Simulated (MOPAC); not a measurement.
# Si2H5O2F (SMILES O[SiH2][SiH](O)F): PM3, part 2 of 2

MOPAC 23.2.5. The steps go on from the part before.

**3. The doublet cation: a geometry optimisation at PM3**

mol.mop reads:

```
PM3 GNORM=0.05 CYCLES=300 UHF DOUBLET CHARGE=1 DISP THREADS=1 AUX(PRECISION=6)
FH5O2Si2

O     -1.900645 +1     0.802338 +1    -0.416800 +1
Si    -1.037204 +1    -0.331546 +1     0.507799 +1
Si     1.393670 +1    -0.112153 +1     0.156898 +1
O      1.921508 +1    -0.247865 +1    -1.439878 +1
F      1.967035 +1     1.287254 +1     0.672654 +1
H     -2.837793 +1     0.814858 +1    -0.298378 +1
H     -1.389658 +1    -1.741309 +1     0.135722 +1
H     -1.300479 +1    -0.191321 +1     1.977610 +1
H      1.981435 +1    -1.257408 +1     0.940155 +1
H      1.588546 +1     0.380915 +1    -2.060567 +1
```

Run with:

```bash
$ mopac mol.mop
```

mol.out:

```text
MOPAC v23.2.5
PM3 CALCULATION RESULTS

 *  PM3        - The PM3 Hamiltonian to be used
 *  DOUBLET    - SPIN STATE DEFINED AS A DOUBLET
 *  UHF        - UNRESTRICTED HARTREE-FOCK CALCULATION
 *
 *
 *
 *                 CHARGE ON SYSTEM = +1
 *
 *
 *
 *  THREADS=1  - MULTI-THREADING NOT USED
 *  CYCLES=    - DO A MAXIMUM OF 300 STEPS
 *  GNORM      - EXIT WHEN GRADIENT NORM DROPS BELOW 0.050
 *  AUX        - OUTPUT AUXILIARY INFORMATION
 *  DISP       - PRINT DISPERSION AND HYDROGEN BOND ENERGIES
PM3 GNORM=0.05 CYCLES=300 UHF DOUBLET CHARGE=1 DISP THREADS=1 AUX(PRECISION=6)
 FH5O2Si2

   ATOM   CHEMICAL          X               Y               Z
  NUMBER   SYMBOL      (ANGSTROMS)     (ANGSTROMS)     (ANGSTROMS)

     1       O         -1.90064500  *   0.80233800  *  -0.41680000  *
     2      Si         -1.03720400  *  -0.33154600  *   0.50779900  *
     3      Si          1.39367000  *  -0.11215300  *   0.15689800  *
     4       O          1.92150800  *  -0.24786500  *  -1.43987800  *
     5       F          1.96703500  *   1.28725400  *   0.67265400  *
     6       H         -2.83779300  *   0.81485800  *  -0.29837800  *
     7       H         -1.38965800  *  -1.74130900  *   0.13572200  *
     8       H         -1.30047900  *  -0.19132100  *   1.97761000  *
     9       H          1.98143500  *  -1.25740800  *   0.94015500  *
    10       H          1.58854600  *   0.38091500  *  -2.06056700  *

          CARTESIAN COORDINATES

    NO.       ATOM           X           Y           Z

     1         O         -1.9006      0.8023     -0.4168
     2        Si         -1.0372     -0.3315      0.5078
     3        Si          1.3937     -0.1122      0.1569
     4         O          1.9215     -0.2479     -1.4399
     5         F          1.9670      1.2873      0.6727
     6         H         -2.8378      0.8149     -0.2984
     7         H         -1.3897     -1.7413      0.1357
     8         H         -1.3005     -0.1913      1.9776
     9         H          1.9814     -1.2574      0.9402
    10         H          1.5885      0.3809     -2.0606

           Empirical Formula: H5 O2 Si2 F  =    10 atoms

      MOLECULAR POINT GROUP   :   C1

 DOUBLET STATE CALCULATION

          UHF CALCULATION, NO. OF ALPHA ELECTRONS =   16
                           NO. OF BETA  ELECTRONS =   15

          Geometry optimization using EF

          DIAGONAL MATRIX USED AS START HESSIAN

 CYCLE:     1 TIME:   0.000 TIME LEFT:  2.00D  GRAD.:   126.095 HEAT: -31.24934
 CYCLE:     2 TIME:   0.008 TIME LEFT:  2.00D  GRAD.:    98.082 HEAT: -36.78595
 CYCLE:     3 TIME:   0.000 TIME LEFT:  2.00D  GRAD.:   161.831 HEAT: -38.26586
 CYCLE:     4 TIME:   0.008 TIME LEFT:  2.00D  GRAD.:    87.213 HEAT: -42.03849
 CYCLE:     5 TIME:   0.000 TIME LEFT:  2.00D  GRAD.:    57.736 HEAT: -43.94229
 CYCLE:     6 TIME:   0.008 TIME LEFT:  2.00D  GRAD.:    29.395 HEAT: -44.96628
 CYCLE:     7 TIME:   0.000 TIME LEFT:  2.00D  GRAD.:    28.023 HEAT: -45.53798
 CYCLE:     8 TIME:   0.000 TIME LEFT:  2.00D  GRAD.:    36.852 HEAT: -45.85736
 CYCLE:     9 TIME:   0.008 TIME LEFT:  2.00D  GRAD.:    27.391 HEAT: -46.41833
 CYCLE:    10 TIME:   0.000 TIME LEFT:  2.00D  GRAD.:    18.561 HEAT: -46.75795
 CYCLE:    11 TIME:   0.000 TIME LEFT:  2.00D  GRAD.:    23.123 HEAT: -47.22275
 CYCLE:    12 TIME:   0.008 TIME LEFT:  2.00D  GRAD.:    22.262 HEAT: -47.84510
 CYCLE:    13 TIME:   0.000 TIME LEFT:  2.00D  GRAD.:    21.723 HEAT: -48.52415
 CYCLE:    14 TIME:   0.000 TIME LEFT:  2.00D  GRAD.:    11.715 HEAT: -48.93662
 CYCLE:    15 TIME:   0.008 TIME LEFT:  2.00D  GRAD.:     8.804 HEAT: -49.18178
 CYCLE:    16 TIME:   0.000 TIME LEFT:  2.00D  GRAD.:     9.805 HEAT: -49.37748
 CYCLE:    17 TIME:   0.000 TIME LEFT:  2.00D  GRAD.:    19.016 HEAT: -49.63786
 CYCLE:    18 TIME:   0.008 TIME LEFT:  2.00D  GRAD.:    33.353 HEAT: -49.92978
 CYCLE:    19 TIME:   0.000 TIME LEFT:  2.00D  GRAD.:    25.625 HEAT: -50.41869
 CYCLE:    20 TIME:   0.000 TIME LEFT:  2.00D  GRAD.:    28.801 HEAT: -51.81768
 CYCLE:    21 TIME:   0.008 TIME LEFT:  2.00D  GRAD.:    49.528 HEAT: -51.86015
 CYCLE:    22 TIME:   0.000 TIME LEFT:  2.00D  GRAD.:    15.112 HEAT: -52.69953
 CYCLE:    23 TIME:   0.008 TIME LEFT:  2.00D  GRAD.:    23.558 HEAT: -52.88013
 CYCLE:    24 TIME:   0.000 TIME LEFT:  2.00D  GRAD.:    11.522 HEAT: -53.09397
 CYCLE:    25 TIME:   0.000 TIME LEFT:  2.00D  GRAD.:     6.600 HEAT: -53.23757
 CYCLE:    26 TIME:   0.008 TIME LEFT:  2.00D  GRAD.:     4.202 HEAT: -53.28829
 CYCLE:    27 TIME:   0.000 TIME LEFT:  2.00D  GRAD.:     4.451 HEAT: -53.33577
 CYCLE:    28 TIME:   0.000 TIME LEFT:  2.00D  GRAD.:     5.531 HEAT: -53.38054
 CYCLE:    29 TIME:   0.008 TIME LEFT:  2.00D  GRAD.:     3.859 HEAT: -53.42107
 CYCLE:    30 TIME:   0.000 TIME LEFT:  2.00D  GRAD.:     4.572 HEAT: -53.45358
 CYCLE:    31 TIME:   0.000 TIME LEFT:  2.00D  GRAD.:     3.679 HEAT: -53.48387
 CYCLE:    32 TIME:   0.000 TIME LEFT:  2.00D  GRAD.:     4.370 HEAT: -53.51260
 CYCLE:    33 TIME:   0.008 TIME LEFT:  2.00D  GRAD.:     4.712 HEAT: -53.54947
 CYCLE:    34 TIME:   0.000 TIME LEFT:  2.00D  GRAD.:     4.997 HEAT: -53.59592
 CYCLE:    35 TIME:   0.000 TIME LEFT:  2.00D  GRAD.:     4.205 HEAT: -53.64830
 CYCLE:    36 TIME:   0.008 TIME LEFT:  2.00D  GRAD.:     2.950 HEAT: -53.67305
 CYCLE:    37 TIME:   0.000 TIME LEFT:  2.00D  GRAD.:     4.313 HEAT: -53.69513
 CYCLE:    38 TIME:   0.000 TIME LEFT:  2.00D  GRAD.:     3.614 HEAT: -53.70528
 CYCLE:    39 TIME:   0.000 TIME LEFT:  2.00D  GRAD.:     3.436 HEAT: -53.72020
 CYCLE:    40 TIME:   0.008 TIME LEFT:  2.00D  GRAD.:     3.110 HEAT: -53.75393
 CYCLE:    41 TIME:   0.000 TIME LEFT:  2.00D  GRAD.:     2.991 HEAT: -53.77398
 CYCLE:    42 TIME:   0.000 TIME LEFT:  2.00D  GRAD.:     7.685 HEAT: -53.82197
 CYCLE:    43 TIME:   0.008 TIME LEFT:  2.00D  GRAD.:     3.417 HEAT: -53.84624
 CYCLE:    44 TIME:   0.000 TIME LEFT:  2.00D  GRAD.:     3.044 HEAT: -53.86123
 CYCLE:    45 TIME:   0.000 TIME LEFT:  2.00D  GRAD.:     3.503 HEAT: -53.88763
 CYCLE:    46 TIME:   0.008 TIME LEFT:  2.00D  GRAD.:     4.450 HEAT: -53.92157
 CYCLE:    47 TIME:   0.000 TIME LEFT:  2.00D  GRAD.:     2.873 HEAT: -53.94944
 CYCLE:    48 TIME:   0.000 TIME LEFT:  2.00D  GRAD.:     2.071 HEAT: -53.96808
 CYCLE:    49 TIME:   0.000 TIME LEFT:  2.00D  GRAD.:     2.395 HEAT: -53.97706
 CYCLE:    50 TIME:   0.008 TIME LEFT:  2.00D  GRAD.:     2.394 HEAT: -53.98652
 CYCLE:    51 TIME:   0.000 TIME LEFT:  2.00D  GRAD.:     2.380 HEAT: -53.99445
 CYCLE:    52 TIME:   0.000 TIME LEFT:  2.00D  GRAD.:     2.242 HEAT: -54.00563
 CYCLE:    53 TIME:   0.000 TIME LEFT:  2.00D  GRAD.:     2.112 HEAT: -54.01323
 CYCLE:    54 TIME:   0.008 TIME LEFT:  2.00D  GRAD.:     3.151 HEAT: -54.03467
 CYCLE:    55 TIME:   0.000 TIME LEFT:  2.00D  GRAD.:     3.335 HEAT: -54.04911
 CYCLE:    56 TIME:   0.000 TIME LEFT:  2.00D  GRAD.:     4.001 HEAT: -54.06971
 CYCLE:    57 TIME:   0.008 TIME LEFT:  2.00D  GRAD.:     2.029 HEAT: -54.08019
 CYCLE:    58 TIME:   0.000 TIME LEFT:  2.00D  GRAD.:     1.921 HEAT: -54.08998
 CYCLE:    59 TIME:   0.000 TIME LEFT:  2.00D  GRAD.:     3.305 HEAT: -54.10104
 CYCLE:    60 TIME:   0.008 TIME LEFT:  2.00D  GRAD.:     1.757 HEAT: -54.10589
 CYCLE:    61 TIME:   0.000 TIME LEFT:  2.00D  GRAD.:     1.214 HEAT: -54.11126
 CYCLE:    62 TIME:   0.000 TIME LEFT:  2.00D  GRAD.:     1.742 HEAT: -54.11601
 CYCLE:    63 TIME:   0.000 TIME LEFT:  2.00D  GRAD.:     1.988 HEAT: -54.12148
 CYCLE:    64 TIME:   0.008 TIME LEFT:  2.00D  GRAD.:     4.791 HEAT: -54.13761
 CYCLE:    65 TIME:   0.000 TIME LEFT:  2.00D  GRAD.:     3.477 HEAT: -54.15800
 CYCLE:    66 TIME:   0.008 TIME LEFT:  2.00D  GRAD.:     2.939 HEAT: -54.17299
 CYCLE:    67 TIME:   0.000 TIME LEFT:  2.00D  GRAD.:     1.425 HEAT: -54.19005
 CYCLE:    68 TIME:   0.000 TIME LEFT:  2.00D  GRAD.:     2.842 HEAT: -54.19088
 CYCLE:    69 TIME:   0.008 TIME LEFT:  2.00D  GRAD.:     0.990 HEAT: -54.19501
 CYCLE:    70 TIME:   0.000 TIME LEFT:  2.00D  GRAD.:     0.942 HEAT: -54.19619
 CYCLE:    71 TIME:   0.000 TIME LEFT:  2.00D  GRAD.:     0.858 HEAT: -54.19807
 CYCLE:    72 TIME:   0.008 TIME LEFT:  2.00D  GRAD.:     1.543 HEAT: -54.19993
 CYCLE:    73 TIME:   0.000 TIME LEFT:  2.00D  GRAD.:     1.250 HEAT: -54.20088
 CYCLE:    74 TIME:   0.000 TIME LEFT:  2.00D  GRAD.:     1.235 HEAT: -54.20227
 CYCLE:    75 TIME:   0.000 TIME LEFT:  2.00D  GRAD.:     1.984 HEAT: -54.20732
 CYCLE:    76 TIME:   0.008 TIME LEFT:  2.00D  GRAD.:     1.982 HEAT: -54.21254
 CYCLE:    77 TIME:   0.000 TIME LEFT:  2.00D  GRAD.:     4.098 HEAT: -54.22491
 CYCLE:    78 TIME:   0.000 TIME LEFT:  2.00D  GRAD.:     1.384 HEAT: -54.23460
 CYCLE:    79 TIME:   0.008 TIME LEFT:  2.00D  GRAD.:     0.699 HEAT: -54.23953
 CYCLE:    80 TIME:   0.000 TIME LEFT:  2.00D  GRAD.:     0.793 HEAT: -54.24228
 CYCLE:    81 TIME:   0.008 TIME LEFT:  2.00D  GRAD.:     0.360 HEAT: -54.24245
 CYCLE:    82 TIME:   0.000 TIME LEFT:  2.00D  GRAD.:     0.314 HEAT: -54.24269
 CYCLE:    83 TIME:   0.000 TIME LEFT:  2.00D  GRAD.:     0.231 HEAT: -54.24288
 CYCLE:    84 TIME:   0.000 TIME LEFT:  2.00D  GRAD.:     0.254 HEAT: -54.24300
 CYCLE:    85 TIME:   0.008 TIME LEFT:  2.00D  GRAD.:     0.523 HEAT: -54.24325
 CYCLE:    86 TIME:   0.000 TIME LEFT:  2.00D  GRAD.:     0.544 HEAT: -54.24341
 CYCLE:    87 TIME:   0.000 TIME LEFT:  2.00D  GRAD.:     0.598 HEAT: -54.24399
 CYCLE:    88 TIME:   0.000 TIME LEFT:  2.00D  GRAD.:     0.540 HEAT: -54.24477
 CYCLE:    89 TIME:   0.008 TIME LEFT:  2.00D  GRAD.:     2.760 HEAT: -54.24115
 CYCLE:    90 TIME:   0.008 TIME LEFT:  2.00D  GRAD.:     0.545 HEAT: -54.24706
 CYCLE:    91 TIME:   0.000 TIME LEFT:  2.00D  GRAD.:     0.341 HEAT: -54.24766
 CYCLE:    92 TIME:   0.000 TIME LEFT:  2.00D  GRAD.:     0.225 HEAT: -54.24756
 CYCLE:    93 TIME:   0.008 TIME LEFT:  2.00D  GRAD.:     0.256 HEAT: -54.24752
 CYCLE:    94 TIME:   0.000 TIME LEFT:  2.00D  GRAD.:     0.232 HEAT: -54.24747
 CYCLE:    95 TIME:   0.000 TIME LEFT:  2.00D  GRAD.:     0.249 HEAT: -54.24709
 CYCLE:    96 TIME:   0.008 TIME LEFT:  2.00D  GRAD.:     0.206 HEAT: -54.24746
 CYCLE:    97 TIME:   0.000 TIME LEFT:  2.00D  GRAD.:     0.203 HEAT: -54.24743
 CYCLE:    98 TIME:   0.000 TIME LEFT:  2.00D  GRAD.:     0.264 HEAT: -54.24714
 CYCLE:    99 TIME:   0.000 TIME LEFT:  2.00D  GRAD.:     0.175 HEAT: -54.24744
 CYCLE:   100 TIME:   0.008 TIME LEFT:  2.00D  GRAD.:     0.177 HEAT: -54.24757
 CYCLE:   101 TIME:   0.000 TIME LEFT:  2.00D  GRAD.:     0.448 HEAT: -54.24857
 CYCLE:   102 TIME:   0.000 TIME LEFT:  2.00D  GRAD.:     0.237 HEAT: -54.24835
 CYCLE:   103 TIME:   0.008 TIME LEFT:  2.00D  GRAD.:     0.213 HEAT: -54.24862
 CYCLE:   104 TIME:   0.000 TIME LEFT:  2.00D  GRAD.:     0.120 HEAT: -54.24880
 CYCLE:   105 TIME:   0.000 TIME LEFT:  2.00D  GRAD.:     0.043 HEAT: -54.24884

     GRADIENT =  0.04321 IS LESS THAN CUTOFF =  0.05000

 -------------------------------------------------------------------------------
 PM3 GNORM=0.05 CYCLES=300 UHF DOUBLET CHARGE=1 DISP THREADS=1 AUX(PRECISION=6)
 FH5O2Si2

     GEOMETRY OPTIMISED USING EIGENVECTOR FOLLOWING (EF).
     SCF FIELD WAS ACHIEVED

                              PM3 CALCULATION

          FINAL HEAT OF FORMATION =        -54.24884 KCAL/MOL =    -226.97713 KJ/MOL

          TOTAL ENERGY            =     -28737.56845 KCAL/MOL = ELECTRONIC ENERGY + CORE-CORE REPULSION
          ENERGY OF ATOMS         =      28683.31961 KCAL/MOL
                              SUM =        -54.24884 KCAL/MOL
          DISPERSION ENERGY       =          0.00000 KCAL/MOL
                              SUM =        -54.24884 KCAL/MOL = FINAL HEAT OF FORMATION

          TOTAL ENERGY            =      -1246.17891 EV
          ELECTRONIC ENERGY       =      -3205.86881 EV
          CORE-CORE REPULSION     =       1959.68989 EV
          COSMO AREA              =        137.96 SQUARE ANGSTROMS
          COSMO VOLUME            =        132.07 CUBIC ANGSTROMS

          GRADIENT NORM           =          0.04321          =       0.01367 PER ATOM
          IONIZATION POTENTIAL    =         12.018976 EV
          ALPHA SOMO LUMO (EV)    =        -12.019 -5.555
          BETA  SOMO LUMO (EV)    =        -15.326 -6.555
          NO. OF ALPHA ELECTRONS  =         16
          NO. OF BETA  ELECTRONS  =         15
          MOLECULAR WEIGHT        =        112.2077         POINT GROUP:  C1

          MOLECULAR DIMENSIONS (Angstroms)

            Atom       Atom       Distance
            H     6    F     5     5.21928
            H    10    H     7     4.54921
            H     8    H     9     2.94458

          SCF CALCULATIONS        =        112

          WALL-CLOCK TIME         =      0.281 SECONDS
          COMPUTATION TIME        =      0.281 SECONDS

   ATOM   CHEMICAL          X               Y               Z
  NUMBER   SYMBOL      (ANGSTROMS)     (ANGSTROMS)     (ANGSTROMS)

     1       O         -1.94180493  *   0.53611034  *  -0.54162086  *
     2      Si         -1.11208048  *  -0.26968003  *   0.63008225  *
     3      Si          1.44002387  *  -0.09299171  *   0.09910209  *
     4       O          1.58028323  *   0.10053725  *  -1.52336144  *
     5       F          2.20310089  *   1.01389924  *   0.89701236  *
     6       H         -2.50385519  *   0.10146948  *  -1.16525231  *
     7       H         -1.42807553  *  -1.67602764  *   0.95361984  *
     8       H         -0.68863144  *   0.61519707  *   1.74675095  *
     9       H          1.40790203  *  -1.48833719  *   0.61404651  *
    10       H          1.90387579  *   0.88510485  *  -1.93918096  *

                             CARTESIAN COORDINATES

   1    O       -1.941804925     0.536110343    -0.541620859
   2   Si       -1.112080481    -0.269680027     0.630082248
   3   Si        1.440023867    -0.092991711     0.099102093
   4    O        1.580283229     0.100537251    -1.523361438
   5    F        2.203100893     1.013899240     0.897012363
   6    H       -2.503855194     0.101469477    -1.165252309
   7    H       -1.428075525    -1.676027642     0.953619840
   8    H       -0.688631444     0.615197068     1.746750945
   9    H        1.407902030    -1.488337194     0.614046508
  10    H        1.903875788     0.885104847    -1.939180959

           Empirical Formula: H5 O2 Si2 F  =    10 atoms

      MOLECULAR POINT GROUP   :   C1

          ALPHA EIGENVALUES
 -40.78059 -40.53939 -26.10700 -22.39957 -21.95106 -21.07540 -20.75356 -20.50644
 -19.51227 -17.93536 -17.84019 -17.44862 -17.20103 -16.34963 -15.45881 -12.01898
  -5.55531  -3.85711  -3.43499  -2.92560  -2.37523  -2.05386  -1.78203   1.03480
   1.06805

           BETA EIGENVALUES
 -40.73665 -40.49260 -26.06923 -22.19913 -21.83582 -21.00475 -20.53461 -20.46821
 -19.37719 -17.70154 -17.26513 -16.98129 -16.69507 -15.54056 -15.32576  -6.55529
  -4.93428  -3.60543  -3.00555  -2.58512  -2.11521  -1.69680  -1.51825   1.06041
   1.10550

              NET ATOMIC CHARGES AND DIPOLE CONTRIBUTIONS

  ATOM NO.   TYPE          CHARGE      No. of ELECS.   s-Pop       p-Pop
    1          O          -0.465221        6.4652     1.73965     4.72557
    2         Si           0.908482        3.0915     0.95103     2.14049
    3         Si           1.151761        2.8482     0.89959     1.94865
    4          O          -0.491831        6.4918     1.73771     4.75412
    5          F          -0.250721        7.2507     1.59563     5.65509
    6          H           0.245627        0.7544     0.75437
    7          H          -0.124952        1.1250     1.12495
    8          H          -0.122199        1.1222     1.12220
    9          H          -0.103742        1.1037     1.10374
   10          H           0.252794        0.7472     0.74721
 DIPOLE           X         Y         Z       TOTAL
 POINT-CHG.    -0.898    -2.524     1.193     2.932
 HYBRID        -0.373     0.615    -0.881     1.137
 SUM           -1.271    -1.909     0.311     2.315

          ATOMIC ORBITAL ELECTRON POPULATIONS

     Atom    s        px        py        pz
    1  O   1.73965   1.59536   1.63100   1.49921
    2 Si   0.95103   0.68329   0.77048   0.68673
    3 Si   0.89959   0.65040   0.72828   0.56997
    4  O   1.73771   1.77865   1.50414   1.47133
    5  F   1.59563   1.88465   1.85965   1.91078
    6  H   0.75437
    7  H   1.12495
    8  H   1.12220
    9  H   1.10374
   10  H   0.74721

                    (SZ)    =    0.500000
                    (S**2)  =    0.761103

          ATOMIC ORBITAL SPIN POPULATIONS

    Atom   Total    s     px     py     pz
         Atomic
    1  O  0.1119  0.001  0.086  0.011  0.015
    2 Si  0.3916  0.035  0.247  0.020  0.090
    3 Si  0.1952 -0.000  0.199 -0.000 -0.003
    4  O  0.0999  0.001  0.072  0.022  0.006
    5  F  0.0156 -0.002  0.021 -0.003 -0.001
    6  H -0.0034 -0.003
    7  H -0.0270 -0.027
    8  H  0.0843  0.084
    9  H  0.1356  0.136
   10  H -0.0037 -0.004

 *                    *
 * JOB ENDED NORMALLY *
 *                    *

 TOTAL JOB TIME:             0.28 SECONDS

 == MOPAC DONE ==
```

Wall time 0.3 s (1 thread of Arm Neoverse N1, shared host).

Steps, from the record of the run:

```
step  energy from the first frame kept (eV)  largest force (eV/Å)
   0                                 0.0000                3.5670
   5                                -0.5948                0.8232
  10                                -0.6927                0.5088
  15                                -0.7861                0.1880
  20                                -0.8938                1.4956
  25                                -0.9557                0.0965
  30                                -0.9642                0.0928
  35                                -0.9724                0.0594
  40                                -0.9768                0.0554
  45                                -0.9832                0.1082
  50                                -0.9863                0.0512
  55                                -0.9896                0.0933
  60                                -0.9914                0.0225
  65                                -0.9941                0.0631
  70                                -0.9952                0.0194
  75                                -0.9958                0.0581
  80                                -0.9971                0.0104
  85                                -0.9971                0.0134
  90                                -0.9973                0.0081
  95                                -0.9973                0.0041
 100                                -0.9973                0.0109
 104                                -0.9974                0.0010
```

After the run. Bond lengths: O1–Si2 1.646 Å, Si2–Si3 2.613 Å, Si3–O4 1.640 Å, Si3–F5 1.563 Å, O1–H6 0.945 Å, Si2–H7 1.477 Å, Si2–H8 1.486 Å, Si3–H9 1.488 Å, O4–H10 0.945 Å. Some angles: O1–Si2–Si3 108.3°, Si2–Si3–O4 107.0°, Si2–Si3–F5 114.9°, O4–Si3–F5 112.3°, O1–Si2–H7 120.9°, O1–Si2–H8 112.8°, Si3–Si2–H7 108.5°, Si3–Si2–H8 80.5°, Si2–O1–H6 123.0°, Si2–Si3–H9 81.1°.

**4. Summary of results**

This closing draws on all 2 parts.

At PM3:

| quantity | value |
| --- | --- |
| run 1, PM3: total energy at the end | -46.07574 Eh |
| run 1, PM3: dipole moment | 1.85 D |
| run 1, PM3: HOMO energy | -8.72 eV |
| run 1, PM3: LUMO energy | -1.03 eV |
| run 1, PM3: HOMO–LUMO gap | 7.69 eV |
| run 1, PM3: heat of formation | -229.6 kcal/mol |
| doublet cation: total energy at the end | -45.79623 Eh |
| doublet cation: HOMO energy (over α and β) | -12.02 eV |
| doublet cation: LUMO energy (over α and β) | -6.55 eV |
| doublet cation: heat of formation | -54.2 kcal/mol |
| doublet cation: ⟨S²⟩ | 0.761 |
| adiabatic ionisation energy (to the doublet cation, no zero-point term) | 7.606 eV |

In words: The adiabatic ionisation energy (to the doublet cation, no zero-point term) is 7.61 eV (175 kcal/mol). The optimisation (run 1, PM3) took 114 steps and changed the energy by -0.315 eV. The optimisation (doublet cation) took 104 steps and changed the energy by -0.997 eV.
